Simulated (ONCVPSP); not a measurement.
# An ONCV potential for Ac, from input to tests

Do these settings give a usable potential? It is generated, then checked for transferability, scattering, ghosts and hardness.

Program: ONCVPSP 4.0.1. Reference atom: PBE, scalar-relativistic, spherical and spin-unpolarised. All values are calculated.

**1. The atom and the settings**

Typed settings, in words:

| Item | Value |
| --- | --- |
| element | actinium (Ac, Z = 89) |
| type | optimised norm-conserving Vanderbilt (ONCV) |
| frozen core | [Xe] 4f14 5d10 |
| valence charge | 11 |
| reference configuration | 6s2 6p6 6d1 7s2 |
| partial waves | 6s+7s: rc 2.55 bohr, ncon 4, nbas 8, qcut 4.6 1/bohr, 2 projectors; 6p: rc 2.80 bohr, ncon 4, nbas 7, qcut 4.8 1/bohr, 2 projectors, debl 1 Ha; 6d: rc 2.55 bohr, ncon 4, nbas 9, qcut 6.1 1/bohr, local; f scattering state at 0.32 Ha: rc 3.65 bohr, ncon 4, nbas 7, qcut 3.3 1/bohr, 2 projectors, debl 0.7 Ha |
| local potential | the d channel |
| core correction | Teter function, fcfact 2.75, rcfact 1.05 |

The outer shells as boxes (Hund's rule for the drawing; the calculation is spin-unpolarised):

```
[Xe] core
4f [↑↓][↑↓][↑↓][↑↓][↑↓][↑↓][↑↓]
5d [↑↓][↑↓][↑↓][↑↓][↑↓]
6s [↑↓]
6p [↑↓][↑↓][↑↓]
6d [↑ ][  ][  ][  ][  ]
7s [↑↓]
```

**2. Generation**

Ac.dat

```
# ATOM AND REFERENCE CONFIGURATION
# atsym  z   nc   nv     iexc    psfile
  Ac 89.00   13    4        4      upf
#
#   n    l    f
    1    0    2.00
    2    0    2.00
    2    1    6.00
    3    0    2.00
    3    1    6.00
    3    2   10.00
    4    0    2.00
    4    1    6.00
    4    2   10.00
    4    3   14.00
    5    0    2.00
    5    1    6.00
    5    2   10.00
    6    0    2.00
    6    1    6.00
    6    2    1.00
    7    0    2.00
#
# PSEUDOPOTENTIAL AND OPTIMIZATION
# lmax
    3
#
#   l,   rc,      ep,       ncon, nbas, qcut
    0    2.55    0.00    4    8    4.60
    1    2.80    0.00    4    7    4.80
    2    2.55    0.00    4    9    6.10
    3    3.65    0.32    4    7    3.30
#
# LOCAL POTENTIAL
# lloc, lpopt,  rc(5),   dvloc0
    2    5    2.55    0.00
#
# VANDERBILT-KLEINMAN-BYLANDER PROJECTORs
# l, nproj, debl
    0    2    3.60
    1    2    1.00
    2    0    2.80
    3    2    0.70
#
# MODEL CORE CHARGE
# icmod, fcfact, rcfact
    3    2.75    1.05
#
# LOG DERIVATIVE ANALYSIS
# epsh1, epsh2, depsh
   -3.00    5.00    0.02
#
# OUTPUT GRID
# rlmax, drl
    6.00    0.01
#
# TEST CONFIGURATIONS
# ncnf
    4
# nvcnf
#   n    l    f
    4
    6    0    2.00
    6    1    6.00
    6    2    1.00
    7    0    1.00
#
    4
    6    0    2.00
    6    1    6.00
    6    2    1.00
    7    0    0.00
#
    4
    6    0    2.00
    6    1    6.00
    6    2    0.00
    7    0    0.00
#
    4
    6    0    2.00
    6    1    5.00
    6    2    1.00
    7    0    2.00
#
```

Launch:

```bash
oncvpsp.x < Ac.dat > Ac.out
```

The output, Ac.out (without the consistency checks and plot data):

```text
ONCVPSP  (Optimized Norm-Conservinng Vanderbilt PSeudopotential)
scalar-relativistic version 4.0.1

#   n    l    f        energy (Ha)
    1    0    2.00    -3.9367596E+03
    2    0    2.00    -7.2674669E+02
    2    1    6.00    -6.0996297E+02
    3    0    2.00    -1.8122699E+02
    3    1    6.00    -1.4853843E+02
    3    2   10.00    -1.1881101E+02
    4    0    2.00    -4.5031285E+01
    4    1    6.00    -3.4345182E+01
    4    2   10.00    -2.3124342E+01
    4    3   14.00    -1.1052745E+01
    5    0    2.00    -9.6571554E+00
    5    1    6.00    -6.4360339E+00
    5    2   10.00    -2.9446859E+00
    6    0    2.00    -1.4915869E+00
    6    1    6.00    -7.3944880E-01
    6    2    1.00    -8.2770368E-02
    7    0    2.00    -1.4497874E-01

Reference configufation results
  iterations    26
  all-electron total energy (Ha)   -2.57038766D+04

Begin loop to  construct optimized pseudo wave functions
and semi-local pseudopoentials for all angular momenta

Calculating optimized projector #   1

 for l=   0

    Fraction of norm inside rc  0.954412
    Optimizing pswf for qcut=   4.60 a_B^-1,  ecut=  10.58 Ha
    Residual kinetic energy error=  8.22D-06 Ha

    Energy error per electron        Cutoff
         Ha          eV             Ha
         0.01000     0.27211        5.58
         0.00100     0.02721        7.64
         0.00010     0.00272        9.05
         0.00001     0.00027       11.11

Calculating optimized projector #   2

 for l=   0

    Fraction of norm inside rc  0.078644
    Optimizing pswf for qcut=   4.60 a_B^-1,  ecut=  10.58 Ha
    Residual kinetic energy error=  1.09D-05 Ha

    Energy error per electron        Cutoff
         Ha          eV             Ha
         0.01000     0.27211        4.52
         0.00100     0.02721        7.21
         0.00010     0.00272        9.03
         0.00001     0.00027       11.48

   Wellstate for l =  1  n =  7
     eigenvalue =   0.2606
     asymptotic potential =   0.7606
     half-point radius =  4.4609

Calculating optimized projector #   1

 for l=   1

    Fraction of norm inside rc  0.892068
    Optimizing pswf for qcut=   4.81 a_B^-1,  ecut=  11.55 Ha
    Residual kinetic energy error=  1.00D-06 Ha

    Energy error per electron        Cutoff
         Ha          eV             Ha
         0.01000     0.27211        2.89
         0.00100     0.02721        6.66
         0.00010     0.00272        8.72
         0.00001     0.00027       10.40

Calculating optimized projector #   2

 for l=   1

    Fraction of norm inside rc  0.179899
    Optimizing pswf for qcut=   4.81 a_B^-1,  ecut=  11.55 Ha
    Residual kinetic energy error=  8.06D-06 Ha

    Energy error per electron        Cutoff
         Ha          eV             Ha
         0.01000     0.27211        2.95
         0.00100     0.02721        7.67
         0.00010     0.00272        9.87
         0.00001     0.00027       11.78

Calculating optimized projector #   1

 for l=   2

    Fraction of norm inside rc  0.278737
    Optimizing pswf for qcut=   6.11 a_B^-1,  ecut=  18.65 Ha
    Residual kinetic energy error=  3.19D-09 Ha

    Energy error per electron        Cutoff
         Ha          eV             Ha
         0.01000     0.27211        2.61
         0.00100     0.02721        4.22
         0.00010     0.00272        9.17
         0.00001     0.00027       11.57

WARNING wellstate: localized bound state found for n= 5 l= 3
WARNING this state with energy  0.00110515
WARNING will be used for the first projector

   Wellstate for l =  3  n =  7
     eigenvalue =   0.7011
     asymptotic potential =   1.2011
     half-point radius =  7.4633

Calculating optimized projector #   1

 for l=   3

    Fraction of norm inside rc  0.869767
    Optimizing pswf for qcut=   3.30 a_B^-1,  ecut=   5.46 Ha
    Residual kinetic energy error=  1.50D-02 Ha

    Energy error per electron        Cutoff
         Ha          eV             Ha
         0.01000     0.27211        6.00
         0.00100     0.02721       14.20
         0.00010     0.00272       67.52

Calculating optimized projector #   2

 for l=   3

    Fraction of norm inside rc  0.295100
    Optimizing pswf for qcut=   3.30 a_B^-1,  ecut=   5.46 Ha
    Residual kinetic energy error=  7.33D-02 Ha

    Energy error per electron        Cutoff
         Ha          eV             Ha
         0.01000     0.27211       10.66
         0.00100     0.02721       18.58
         0.00010     0.00272       21.16
         0.00001     0.00027       27.16

Construct Vanderbilt / Kleinmman-Bylander projectors

B matrix Hermiticity error, ll=   0
   1   2    1.1160E-04

  Orthonormal projector coefficients  2.8082E+00 -8.0472E-01

B matrix Hermiticity error, ll=   1
   1   2    9.9426E-05

  Orthonormal projector coefficients  5.2768E-01 -4.2704E-01

B matrix Hermiticity error, ll=   3
   1   2   -5.3672E-05

  Orthonormal projector coefficients -2.6638E+00 -1.3360E+00

Model core correction analysis
  based on d2Exc/dn_idn_j

d2excae - all-electron derivatives

   -2.400553D-02   -1.917615D-02   -4.798651D-03   -1.555700D-03
   -1.917606D-02   -2.098696D-02   -9.596428D-03   -3.182762D-03
   -4.798462D-03   -9.596299D-03   -1.637827D-02   -1.598798D-02
   -1.555406D-03   -3.181890D-03   -1.598486D-02   -2.197228D-02

d2excps - pseudofunction derivatives with no core correction

   -3.642837D-02   -2.456837D-02   -5.781541D-03   -2.881636D-03
   -2.456966D-02   -2.310114D-02   -1.000627D-02   -3.798087D-03
   -5.781517D-03   -1.000611D-02   -1.645824D-02   -1.608656D-02
   -2.881954D-03   -3.797223D-03   -1.608346D-02   -2.213330D-02

rms 2nd derivative error    3.737971E-03

rmatch, rhocmatch    1.4066    2.4344

Teter function model core charge with specified parameters

d2excps - pseudofunction derivatives with core correction

   -2.979655D-02   -2.233932D-02   -5.643944D-03   -2.173410D-03
   -2.233977D-02   -2.220384D-02   -9.990209D-03   -3.549896D-03
   -5.643862D-03   -9.990081D-03   -1.648157D-02   -1.606398D-02
   -2.173222D-03   -3.549006D-03   -1.606088D-02   -2.205990D-02

rms 2nd derivative error    1.901207E-03

Pseudoatom total energy  -29.872676

Diagnostic tests using Vanderbilt-Kleinman-Bylander pseudopotentials
  1 or more projectors used as specified by nproj input data

   l    rcore       rmatch      e in        delta e   norm test  slope test

   0   2.5584799   2.6361609  -1.4915869   0.0000010   1.0001174   1.0001122
   0   2.5584799   2.6361609  -0.1449787   0.0000011   1.0000225   1.0000186

   1   2.8154622   2.9009457  -0.7394488  -0.0000001   1.0000831   1.0000857
   1   2.8154622   2.9009457   0.2605512   0.0000045   1.0001415   1.0001415

   2   2.5584799   2.6361609  -0.0827704   0.0000010   1.0000033   1.0000948

   3   3.6632018   3.7744246   0.0011051  -0.0000000   1.0001082   1.0001082
   3   3.6632018   3.7744246   0.7011051   0.0000035   1.0000638   1.0000638

 Testing for bound ghosts
   n   l    E NL Schr. Eq   E Basis Diag.   E Cutoff

   1   0       -1.491586       -1.491586     40.46
   2   0       -0.144978       -0.130931     40.46

   2   1       -0.739449       -0.739448     28.25

 Testing for highly-localized positive-energy ghosts
       l    <radius>/rc     E Basis Diag.   E Cutoff

Test configuration 0

   n   l     f        eae           eps        diff
   1   0  2.0000-3936.75964276
   2   0  2.0000 -726.74668647
   2   1  6.0000 -609.96296862
   3   0  2.0000 -181.22699204
   3   1  6.0000 -148.53842503
   3   2 10.0000 -118.81100840
   4   0  2.0000  -45.03128508
   4   1  6.0000  -34.34518221
   4   2 10.0000  -23.12434158
   4   3 14.0000  -11.05274549
   5   0  2.0000   -9.65715540
   5   1  6.0000   -6.43603385
   5   2 10.0000   -2.94468589
   6   0  2.0000   -1.49158693   -1.49158588    1.04D-06
   6   1  6.0000   -0.73944880   -0.73944887   -6.97D-08
   6   2  1.0000   -0.08277037   -0.08276940    9.64D-07
   7   0  2.0000   -0.14497874   -0.14497762    1.12D-06

    Total energies and differences
      AE_ref= -2.57038766D+04  AE_tst= -2.57038766D+04  dif=  0.00D+00
      PS_ref= -2.98726761D+01  PS_tst= -2.98726761D+01  dif=  1.49D-13
      PSP excitation error= -1.49D-13

Test configuration 1

   n   l     f        eae           eps        diff
   1   0  2.0000-3936.97444227
   2   0  2.0000 -726.96091656
   2   1  6.0000 -610.17719622
   3   0  2.0000 -181.44124361
   3   1  6.0000 -148.75267554
   3   2 10.0000 -119.02522792
   4   0  2.0000  -45.24551349
   4   1  6.0000  -34.55939204
   4   2 10.0000  -23.33852785
   4   3 14.0000  -11.26693063
   5   0  2.0000   -9.87109469
   5   1  6.0000   -6.64983989
   5   2 10.0000   -3.15813610
   6   0  2.0000   -1.70407783   -1.70481358   -7.36D-04
   6   1  6.0000   -0.95085297   -0.95096285   -1.10D-04
   6   2  1.0000   -0.27369279   -0.27354480    1.48D-04
   7   0  1.0000   -0.31870128   -0.31875704   -5.58D-05

    Total energies and differences
      AE_ref= -2.57038766D+04  AE_tst= -2.57036466D+04  dif=  2.30D-01
      PS_ref= -2.98726761D+01  PS_tst= -2.96425503D+01  dif=  2.30D-01
      PSP excitation error= -9.15D-05

Test configuration 2

   n   l     f        eae           eps        diff
   1   0  2.0000-3937.22573634
   2   0  2.0000 -727.21147405
   2   1  6.0000 -610.42774363
   3   0  2.0000 -181.69177052
   3   1  6.0000 -149.00319744
   3   2 10.0000 -119.27572272
   4   0  2.0000  -45.49592035
   4   1  6.0000  -34.80975974
   4   2 10.0000  -23.58885545
   4   3 14.0000  -11.51725124
   5   0  2.0000  -10.12084807
   5   1  6.0000   -6.89931924
   5   2 10.0000   -3.40697541
   6   0  2.0000   -1.95050922   -1.95219982   -1.69D-03
   6   1  6.0000   -1.19388860   -1.19410136   -2.13D-04
   6   2  1.0000   -0.49092224   -0.49048592    4.36D-04

    Total energies and differences
      AE_ref= -2.57038766D+04  AE_tst= -2.57032332D+04  dif=  6.43D-01
      PS_ref= -2.98726761D+01  PS_tst= -2.92289325D+01  dif=  6.44D-01
      PSP excitation error= -2.86D-04

Test configuration 3

psatom: WARNING lschvkbb convergence error n,l,iter=   3   2   4
ea(ii),et,emin,emax -8.947199E-02 -9.841919E-02 -9.841919E-02 -9.841919E-02
run_config: WARNING for fully non-local PS atom, stg. 1
 WARNING no output for configuration 4

Test configuration 4

   n   l     f        eae           eps        diff
   1   0  2.0000-3937.14052284
   2   0  2.0000 -727.12409038
   2   1  6.0000 -610.34061821
   3   0  2.0000 -181.60290001
   3   1  6.0000 -148.91433821
   3   2 10.0000 -119.18687183
   4   0  2.0000  -45.40597675
   4   1  6.0000  -34.71970931
   4   2 10.0000  -23.49869306
   4   3 14.0000  -11.42698721
   5   0  2.0000  -10.02805280
   5   1  6.0000   -6.80594346
   5   2 10.0000   -3.31166702
   6   0  2.0000   -1.83194014   -1.83547203   -3.53D-03
   6   1  5.0000   -1.05810544   -1.06037916   -2.27D-03
   6   2  1.0000   -0.33762436   -0.33714311    4.81D-04
   7   0  2.0000   -0.36208881   -0.36221315   -1.24D-04

    Total energies and differences
      AE_ref= -2.57038766D+04  AE_tst= -2.57029830D+04  dif=  8.94D-01
      PS_ref= -2.98726761D+01  PS_tst= -2.89772528D+01  dif=  8.95D-01
      PSP excitation error= -1.81D-03
```

Run time: 3.9 s. Hardware: 1 thread of Intel Xeon 6975P-C, shared host.

The projector energies used in the f channel were 0.001, 0.701 Ha; the program set a typed value aside.

All-electron and pseudo partial waves u(r) = r·R(r), from the program's wave files:

```tsv
r (bohr)	6p AE	6p PS	6s AE	6s PS
0.182	0.0234	0.0187	0.0703	0.1036
0.365	0.1480	0.0739	0.0638	0.2191
0.548	-0.3663	0.1622	-0.5171	0.3511
0.730	-0.3942	0.2760	-0.3002	0.4946
0.912	-0.0808	0.4049	0.2256	0.6362
1.095	0.2904	0.5358	0.6593	0.7571
1.277	0.5780	0.6518	0.8919	0.8376
1.460	0.7549	0.7405	0.9573	0.8668
1.642	0.8330	0.7914	0.9143	0.8432
1.825	0.8392	0.8021	0.8137	0.7748
2.007	0.7985	0.7758	0.6920	0.6770
2.190	0.7308	0.7207	0.5692	0.5658
2.372	0.6512	0.6482	0.4579	0.4576
2.555	0.5685	0.5680	0.3615	0.3615
2.738	0.4890	0.4890	0.2818	0.2817
2.920	0.4164	0.4163	0.2177	0.2177
3.102	0.3516	0.3515	0.1669	0.1669
3.285	0.2946	0.2946	0.1270	0.1270
3.468	0.2457	0.2456	0.0962	0.0962
3.650	0.2042	0.2042	0.0727	0.0727
3.832	0.1691	0.1691	0.0547	0.0547
4.015	0.1395	0.1395	0.0411	0.0410
4.198	0.1147	0.1147	0.0307	0.0307
4.380	0.0943	0.0943	0.0230	0.0230
4.562	0.0773	0.0773	0.0171	0.0171
4.745	0.0632	0.0632	0.0127	0.0127
```

Densities times 4π (e/bohr³); a dash where the program caps the true core:

```tsv
r (bohr)	pseudo valence	true core	model core
0.182	0.7809	–	6.38
0.548	1.445	–	4.307
0.912	2.276	–	1.908
1.277	2.522	4.903	0.5079
1.642	1.986	0.6718	0.06611
2.007	1.188	0.09039	0.001893
2.372	0.6036	0.01224	0.0001158
2.738	0.3018	0.001668	3.239e-05
3.102	0.1672	0.0002332	4.121e-06
3.468	0.1036	3.279e-05	2.262e-06
3.832	0.0696	4.735e-06	3.53e-07
4.198	0.04833	7.221e-07	3e-07
4.562	0.03389	1e-07	0
```

**3. Transferability, from the output's test configurations**

1 test gave no usable energy difference (6s2 6p6 6d0 7s0).

The tests as a table, with energies relative to 6s2 6p6 6d1 7s2.

```tsv
valence configuration	charge	ΔE all-electron (eV)	error AE − PS (meV)
6s2 6p6 6d1 7s1	+1	6.260	-2.5
6s2 6p6 6d1 7s0	+2	17.509	-7.8
6s2 6p5 6d1 7s2	+1	24.316	-49
```

**4. Scattering by logarithmic derivatives**

Taken from the files of the generation run. The phase is arctan(r·R′/R) of the radial function R, unwrapped, with energies in Ha. A pole is an energy at which the radial function vanishes at the test radius. The pseudo phase is shifted by a multiple of π to meet the all-electron one at the reference energy. Levels narrower than the energy grid can be missing from the poles. The last column is the largest difference on the grid between −0.5 and +0.5 Ha.

| channel | radius (bohr) | reference (Ha) | poles AE | poles PS | window around the reference with phases within 0.05 rad (Ha) | largest difference near zero (rad) |
| --- | --- | --- | --- | --- | --- | --- |
| s | 2.59 | -0.14 | -1.31, 2.83 | -1.31, 2.85 | the whole range | 0.001 |
| p | 2.85 | -0.74 | -0.48, 2.91 | -0.48, 2.84 | below 3.9 | 0.000 |
| d | 2.59 | -0.08 | -2.94, 1.12 | 1.07, 4.96 | -2.9 to 1.9 | 0.004 |
| f | 3.71 | 0.00 | 0.05, 1.31, 3.45 | 0.05, 1.34 | below 1.7 | 0.004 |

Phases (rad) along the scan:

```tsv
E (Ha)	d AE	d PS	f AE	f PS
-2.98	1.272	-1.773	1.450	1.450
-2.54	-1.789	-1.797	1.439	1.439
-2.10	-1.826	-1.831	1.425	1.425
-1.66	-1.879	-1.883	1.405	1.405
-1.22	-1.973	-1.978	1.376	1.375
-0.78	-2.196	-2.202	1.323	1.323
-0.34	-3.041	-3.045	1.182	1.182
0.10	-4.224	-4.225	-1.731	-1.730
0.54	-4.549	-4.554	-3.694	-3.691
0.98	-4.682	-4.691	-4.576	-4.574
1.42	-4.771	-4.790	-4.747	-4.733
1.86	-4.862	-4.908	-4.961	-4.857
2.30	-5.010	-5.184	-7.242	-5.165
2.74	-5.487	-6.648	-7.725	-7.113
3.18	-7.064	-7.513	-7.818	-7.624
3.62	-7.550	-7.689	-7.875	-7.733
4.06	-7.688	-7.766	-7.944	-7.784
4.50	-7.755	-7.815	-8.147	-7.816
4.94	-7.798	-7.853	-10.535	-7.840
```

**5. Plane-wave cutoff and ghosts**

From the same output: the cutoffs (Ha) at which the residual kinetic energy of the hardest occupied pseudo-wave falls to 1 and 0.1 mHa per electron are 7.6 Ha and 9.2 Ha.

The program's own ghost test: no bound ghost flagged; no localised positive-energy state flagged.

Cutoff (Ha) at which the first wave of each channel reaches a given error (Ha per electron):

```tsv
error	s	p	d	f
1.0e-02	5.6	2.9	2.6	6.0
3.2e-03	6.7	4.3	3.3	12.1
1.0e-03	7.6	6.7	4.2	14.2
3.2e-04	8.4	8.0	7.5	17.1
1.0e-04	9.1	8.7	9.2	67.5
```

**6. What came out**

| quantity | value |
| --- | --- |
| cutoffs for 1 and 0.1 mHa per electron, occupied waves | 7.6 Ha and 9.2 Ha |
| bound ghosts | none found |
| GHOST(+) flags | none at low energy |
| largest test error (AE − PS) | -49 meV, for 6s2 6p5 6d1 7s2 (1 test unsolved) |
| largest phase difference near zero energy, channels read | 0.004 rad |
| rms error of d²Exc/dn², without and with the model core | 3.74 and 1.90 mHa |
| projector energies reset by the program | f: 0.001, 0.701 Ha |

**Reading.** The worst unpolarised test, 6s2 6p5 6d1 7s2, is off by 49 meV on 24.3 eV; by total energies transferability rates as fair where solved. Of the tests 1 gave no usable energy difference, which is a warning in itself. It counts as soft on the atom at that tolerance, with 7.6 Ha needed at the looser tolerance. That counts occupied waves only; other projectors can need more. No bound ghost shows below the valence levels. Near zero energy the phases of the channels with partial waves agree within 0.004 rad. All of this concerns the isolated atom, not yet a solid.
